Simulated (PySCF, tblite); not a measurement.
# C₆H₈B₂: geometry, infrared bands and NMR shifts

Wanted: the infrared bands and NMR shifts of C₆H₈B₂ (`BC1=CC2C=C(B)C12`), by calculation.

The runs use tblite 0.8.0 and PySCF 2.14.0, with density-fitted response routines of our own; the level of theory stands in each step. All values are computed, except where a source is named. Atoms count from 0, in the outputs and in this text.

**1. Starting geometry**

16 atoms, charge 0, multiplicity 1; geometry from: force field or distance geometry start.

Bonds of the start (Å): B0–C1 1.56, C1–C2 1.37, C2–C3 1.49, C3–C4 1.50, C4–C5 1.38, C5–B6 1.56, C5–C7 1.49, C7–C1 1.52, C7–C3 1.37, B0–H8 1.18, B0–H9 1.18, C2–H10 1.09, C3–H11 1.11, C4–H12 1.08, B6–H13 1.18, B6–H14 1.18, C7–H15 1.12.

**2. Geometry optimisation with GFN2-xTB**

What the job is given:

```
{"job": {"kind": "relax", "xc": "GFN2-xTB", "basis": "xTB"}, "charge": 0, "multiplicity": 1}
B     -1.880100    -1.705500    -0.356200
C     -1.201500    -0.299500    -0.321800
C     -1.137900     0.796000    -1.150300
C     -0.236700     1.492500    -0.186500
C      1.230500     1.264200    -0.394900
C      1.177000     0.161600     0.436700
B      2.212500    -0.895700     0.936300
C     -0.278300     0.409400     0.650500
H     -2.560600    -2.002500    -1.275400
H     -1.733100    -2.467600     0.535600
H     -1.576100     1.050600    -2.120300
H     -0.569500     2.447400     0.268400
H      1.997600     1.754800    -0.979000
H      1.866100    -1.763300     1.662800
H      3.334600    -0.833400     0.590300
H     -0.651900     0.600000     1.692200
```

Run with:

```console
$ OMP_NUM_THREADS=1 python probes_run.py task.json out
```

This one command runs all jobs of the session in turn.

The log of the run:

```text
step      E/eV     max force
  0    -523.27759    7.671
  1    -523.85117    2.209
  2    -523.94648    0.902
  3    -523.98849    0.800
  4    -524.03182    1.023
  5    -524.08613    1.086
  6    -524.13100    0.589
  7    -524.15224    0.289
  8    -524.15921    0.246
  9    -524.16236    0.125
 10    -524.16364    0.089
 11    -524.16424    0.073
 12    -524.16475    0.065
 13    -524.16524    0.056
 14    -524.16570    0.053
 15    -524.16607    0.041
 16    -524.16632    0.055
 17    -524.16650    0.052
 18    -524.16669    0.037
 19    -524.16693    0.041
 20    -524.16725    0.053
 21    -524.16760    0.059
 22    -524.16788    0.049
 23    -524.16808    0.033
 24    -524.16821    0.024
 25    -524.16829    0.018
 26    -524.16832    0.013
 27    -524.16835    0.011
 28    -524.16836    0.012
 29    -524.16838    0.011
 30    -524.16839    0.009
```

Relaxation path:

| step | energy from step 0 (eV) | largest force (eV/Å) |
| --- | --- | --- |
| 0 | 0.0000 | 7.6707 |
| 1 | -0.5736 | 2.2095 |
| 2 | -0.6689 | 0.9016 |
| 3 | -0.7109 | 0.7996 |
| 4 | -0.7542 | 1.0231 |
| 5 | -0.8085 | 1.0857 |
| 6 | -0.8534 | 0.5893 |
| 7 | -0.8746 | 0.2893 |
| 8 | -0.8816 | 0.2463 |
| 9 | -0.8848 | 0.1251 |
| 10 | -0.8860 | 0.0890 |
| 11 | -0.8866 | 0.0728 |
| 12 | -0.8872 | 0.0655 |
| 13 | -0.8877 | 0.0563 |
| 14 | -0.8881 | 0.0535 |
| 15 | -0.8885 | 0.0414 |
| 16 | -0.8887 | 0.0552 |
| 17 | -0.8889 | 0.0518 |
| 18 | -0.8891 | 0.0375 |
| 19 | -0.8893 | 0.0406 |
| 20 | -0.8897 | 0.0530 |
| 21 | -0.8900 | 0.0589 |
| 22 | -0.8903 | 0.0492 |
| 23 | -0.8905 | 0.0333 |
| 24 | -0.8906 | 0.0242 |
| 25 | -0.8907 | 0.0185 |
| 26 | -0.8907 | 0.0127 |
| 27 | -0.8908 | 0.0107 |
| 28 | -0.8908 | 0.0117 |
| 29 | -0.8908 | 0.0106 |
| 30 | -0.8908 | 0.0086 |

Close pairs (by a distance rule), those that changed most:

| bond | before (Å) | after (Å) | change (Å) |
| --- | --- | --- | --- |
| C3–C7 | 1.369 | 1.552 | +0.183 |
| C7–H15 | 1.123 | 1.083 | -0.040 |
| C5–C7 | 1.492 | 1.528 | +0.036 |
| C5–B6 | 1.562 | 1.526 | -0.036 |
| B0–C1 | 1.562 | 1.526 | -0.035 |
| C4–C5 | 1.382 | 1.351 | -0.031 |
| C1–C2 | 1.375 | 1.351 | -0.024 |
| C3–H11 | 1.109 | 1.085 | -0.024 |

The next job starts from the end point, and lists it.

**3. Vibrational analysis with GFN2-xTB**

What the job is given:

```
{"job": {"kind": "ir", "xc": "GFN2-xTB", "basis": "xTB"}, "charge": 0, "multiplicity": 1}
B     -1.872433    -1.676843    -0.366906
C     -1.208204    -0.304724    -0.290200
C     -1.140803     0.771632    -1.104231
C     -0.248573     1.577417    -0.198936
C      1.208100     1.235782    -0.359561
C      1.179461     0.166653     0.466180
B      2.199339    -0.874403     0.919888
C     -0.309324     0.354474     0.755066
H     -2.533641    -1.942212    -1.294578
H     -1.732957    -2.447643     0.500671
H     -1.522051     0.998278    -2.084310
H     -0.529098     2.595498     0.050591
H      1.961849     1.686525    -0.980643
H      1.876855    -1.740305     1.635705
H      3.307496    -0.787891     0.555414
H     -0.643614     0.396706     1.784440
```

The log of the run:

```text
mode    cm-1     km/mol
  1     109.8      0.05
  2     116.3      0.42
  3     153.4      0.64
  4     164.5      0.12
  5     247.1      0.22
  6     261.3      0.19
  7     379.6      1.09
  8     394.3      0.06
  9     538.2      1.24
 10     623.9      5.13
 11     702.0     12.93
 12     762.6     45.86
 13     806.3     30.15
 14     812.6     88.96
 15     821.1    216.54
 16     826.1      3.42
 17     829.3     17.97
 18     916.9      1.72
 19     932.5      6.16
 20     949.9      2.37
 21     985.5      0.82
 22    1005.9      3.59
 23    1084.7     10.15
 24    1087.5      0.30
 25    1109.7      3.11
 26    1122.6      4.25
 27    1144.5     87.52
 28    1167.1     42.70
 29    1181.8      3.22
 30    1202.5      7.58
 31    1227.9     21.27
 32    1254.5     41.62
 33    1593.5    130.33
 34    1610.9    126.11
 35    2636.8    154.17
 36    2639.6    118.89
 37    2673.0     72.18
 38    2675.4    189.55
 39    3008.8     34.81
 40    3036.0     42.82
 41    3104.5     41.94
 42    3106.9     48.98
```

Which atoms move in the most intense modes:

| cm⁻¹ | km/mol | atoms |
| --- | --- | --- |
| 813 | 89.0 | H8 16 %, H14 16 %, H9 16 %, H13 16 % |
| 821 | 216.5 | H13 14 %, H9 14 %, H14 11 %, H8 11 % |
| 1144 | 87.5 | C7 14 %, C3 10 %, H14 10 %, H8 10 % |
| 1594 | 130.3 | C5 29 %, C1 29 %, C4 17 %, C2 17 % |
| 1611 | 126.1 | C1 29 %, C5 29 %, C2 18 %, C4 18 % |
| 2637 | 154.2 | H14 34 %, H8 26 %, H13 20 %, H9 16 % |
| 2640 | 118.9 | H8 35 %, H14 28 %, H9 19 %, H13 14 % |
| 2675 | 189.6 | H13 31 %, H9 29 %, H14 15 %, H8 14 % |

**4. NMR shieldings: PBE0/pcSseg-1**

Settings changed since step 3:

```diff
@@ -1,2 +1,2 @@
-{"job": {"kind": "ir", "xc": "GFN2-xTB", "basis": "xTB"}, "charge": 0, "multiplicity": 1}
+{"job": {"kind": "nmr", "xc": "PBE0", "basis": "pcSseg-1"}, "charge": 0, "multiplicity": 1}
 B     -1.872433    -1.676843    -0.366906
```

With the program's defaults for keys left out, this is: GIAO PBE0/pcSseg-1 NMR shielding, non-relativistic, gas phase.

The log of the run:

```text
coarse grid: 13648 points
cycle   1  E = -282.5052978049  dE =  1.235e+00  |g| = 3.687e-01  |ddm| = 3.629e+00
cycle   2  E = -282.4573314590  dE =  4.797e-02  |g| = 5.726e-01  |ddm| = 9.941e-01
cycle   3  E = -282.5436986095  dE = -8.637e-02  |g| = 1.385e-01  |ddm| = 6.658e-01
cycle   4  E = -282.5482363745  dE = -4.538e-03  |g| = 4.444e-02  |ddm| = 1.489e-01
cycle   5  E = -282.5487190036  dE = -4.826e-04  |g| = 1.093e-02  |ddm| = 5.551e-02
cycle   6  E = -282.5487541314  dE = -3.513e-05  |g| = 2.513e-03  |ddm| = 1.316e-02
cycle   7  E = -282.5487555754  dE = -1.444e-06  |g| = 7.851e-04  |ddm| = 2.776e-03
final grid: 132640 points
cycle   8  E = -282.5962257171  dE = -4.286e-05  |g| = 7.349e-03  |ddm| = 4.528e-02
cycle   9  E = -282.5962185697  dE =  7.147e-06  |g| = 9.236e-03  |ddm| = 1.794e-02
cycle  10  E = -282.5962406810  dE = -2.211e-05  |g| = 1.339e-03  |ddm| = 9.697e-03
cycle  11  E = -282.5962411060  dE = -4.249e-07  |g| = 6.643e-04  |ddm| = 1.788e-03
cycle  12  E = -282.5962412205  dE = -1.145e-07  |g| = 8.838e-05  |ddm| = 6.237e-04
cycle  13  E = -282.5962412222  dE = -1.722e-09  |g| = 3.461e-05  |ddm| = 1.100e-04
cycle  14  E = -282.5962412225  dE = -2.788e-10  |g| = 6.251e-06  |ddm| = 4.073e-05
converged SCF energy = -282.5962412225

GIAO shielding tensors (ppm)
atom      isotropic    diamagn.    paramagn.     s11        s22        s33       span
  0 B       33.693     192.473    -158.780    -24.653     -4.774    130.508    155.161
  1 C        8.914     250.561    -241.647   -113.933    -23.303    163.977    277.910
  2 C       -1.398     253.142    -254.540   -120.305    -34.530    150.640    270.946
  3 C      128.966     256.878    -127.911     95.774    139.927    151.198     55.424
  4 C       -1.377     253.134    -254.511   -120.242    -34.526    150.636    270.878
  5 C        8.896     250.574    -241.678   -113.943    -23.344    163.976    277.918
  6 B       33.691     192.488    -158.797    -24.640     -4.790    130.503    155.142
  7 C      128.043     246.235    -118.192    106.345    136.335    141.449     35.104
  8 H       24.896      29.200      -4.304     19.413     27.410     27.864      8.452
  9 H       24.904      30.080      -5.177     19.310     27.495     27.906      8.596
 10 H       23.233      32.385      -9.152     19.734     24.866     25.098      5.363
 11 H       27.369      31.810      -4.442     25.897     26.609     29.600      3.704
 12 H       23.235      32.384      -9.149     19.735     24.874     25.098      5.363
 13 H       24.907      30.084      -5.176     19.313     27.497     27.911      8.598
 14 H       24.894      29.199      -4.305     19.411     27.401     27.869      8.459
 15 H       27.024      31.264      -4.240     25.519     26.653     28.901      3.381
```

Wall time 29 s (1 thread of Arm Neoverse V1, shared host); peak memory 0.79 GiB.

The references, computed at this level on geometries of the same kind, shield at (ppm): 1H TMS 31.72, 13C TMS 186.9, 11B BF3·OEt2 100.1. Their shielding less the atom's gives the shift. The references are single molecules in the gas phase. Atoms listed in one row are averaged.

| atoms | environment | σ (ppm) | δ (ppm) | δ scaled to CDCl3 |
| --- | --- | --- | --- | --- |
| C2, C4 | alkene CH | -1.4 | 188.3 | 181.9 |
| C1, C5 | fully substituted alkene carbon | 8.9 | 178.0 | 171.8 |
| C7 | allylic sp3 CH | 128.0 | 58.9 | 55.6 |
| C3 | allylic sp3 CH | 129.0 | 58.0 | 54.7 |
| H10, H12 | hydrogen on an alkene CH | 23.23 | 8.48 | 8.10 |
| H8, H9, H13, H14 | hydrogen on a boron bonded to C | 24.90 | 6.82 | – |
| H15 | hydrogen on an allylic sp3 CH | 27.02 | 4.69 | 4.53 |
| H11 | hydrogen on an allylic sp3 CH | 27.37 | 4.35 | 4.20 |
| B0, B6 | boron bonded to C, 2 H | 33.7 | 66.4 | – |

The scaled column applies a straight-line fit of computed shieldings to shifts measured in CDCl3 (root-mean-square error 0.16 ppm for H, 1.9 ppm for C).

Charges from the same density, by scheme (e):

| atoms | Mulliken | IAO | Hirshfeld | ESP fit |
| --- | --- | --- | --- | --- |
| B0, B6 | 0.23 | 0.00 | 0.12 | 0.26 |
| C1, C5 | -0.21 | -0.12 | -0.07 | 0.14 |
| C2, C4 | -0.01 | -0.08 | 0.00 | -0.36 |
| C3 | -0.18 | -0.14 | -0.04 | 0.36 |
| C7 | -0.16 | -0.11 | -0.03 | -0.53 |

Mayer bond orders: B0–C1 1.08, C1–C2 1.67, C2–C3 0.99, C3–C4 0.99, C4–C5 1.67, C5–B6 1.08, C5–C7 0.97, C7–C1 0.97, C7–C3 0.97.

Ring of atoms C1, C2, C3, C7: NICS(0) 2.7, NICS(1) -1.8, NICS(1)zz -0.7 ppm (means of both faces).

Ring of atoms C3, C4, C5, C7: NICS(0) 2.8, NICS(1) -1.8, NICS(1)zz -0.7 ppm (means of both faces).

**5. Results**

| quantity | value |
| --- | --- |
| strongest single infrared mode (GFN2-xTB) | 821 cm⁻¹, 217 km/mol |
| zero-point energy (GFN2-xTB) | 72.9 kcal/mol |
| 13C shifts against TMS (PBE0/pcSseg-1, means over atoms taken as alike) | 188.3, 178.0, 58.9, 58.0 ppm |
| 1H shifts against TMS (PBE0/pcSseg-1, means over atoms taken as alike) | 8.48, 6.82, 4.69, 4.35 ppm |
| 11B shifts against BF3·OEt2 (PBE0/pcSseg-1, means over atoms taken as alike) | 66.4 ppm |

Over 30 steps the energy fell by 0.891 eV; of the close pairs, C3–C7 changed most, 1.369 to 1.552 Å. All 42 modes are real, so the xTB geometry is a minimum. The strongest single mode, at 821 cm⁻¹, has its largest shares on H13, H9, H14 and H8 (the list is cut at 4 atoms). Unscaled tight-binding wavenumbers are off by several per cent, some by more. Its intensities can rank the bands wrongly.
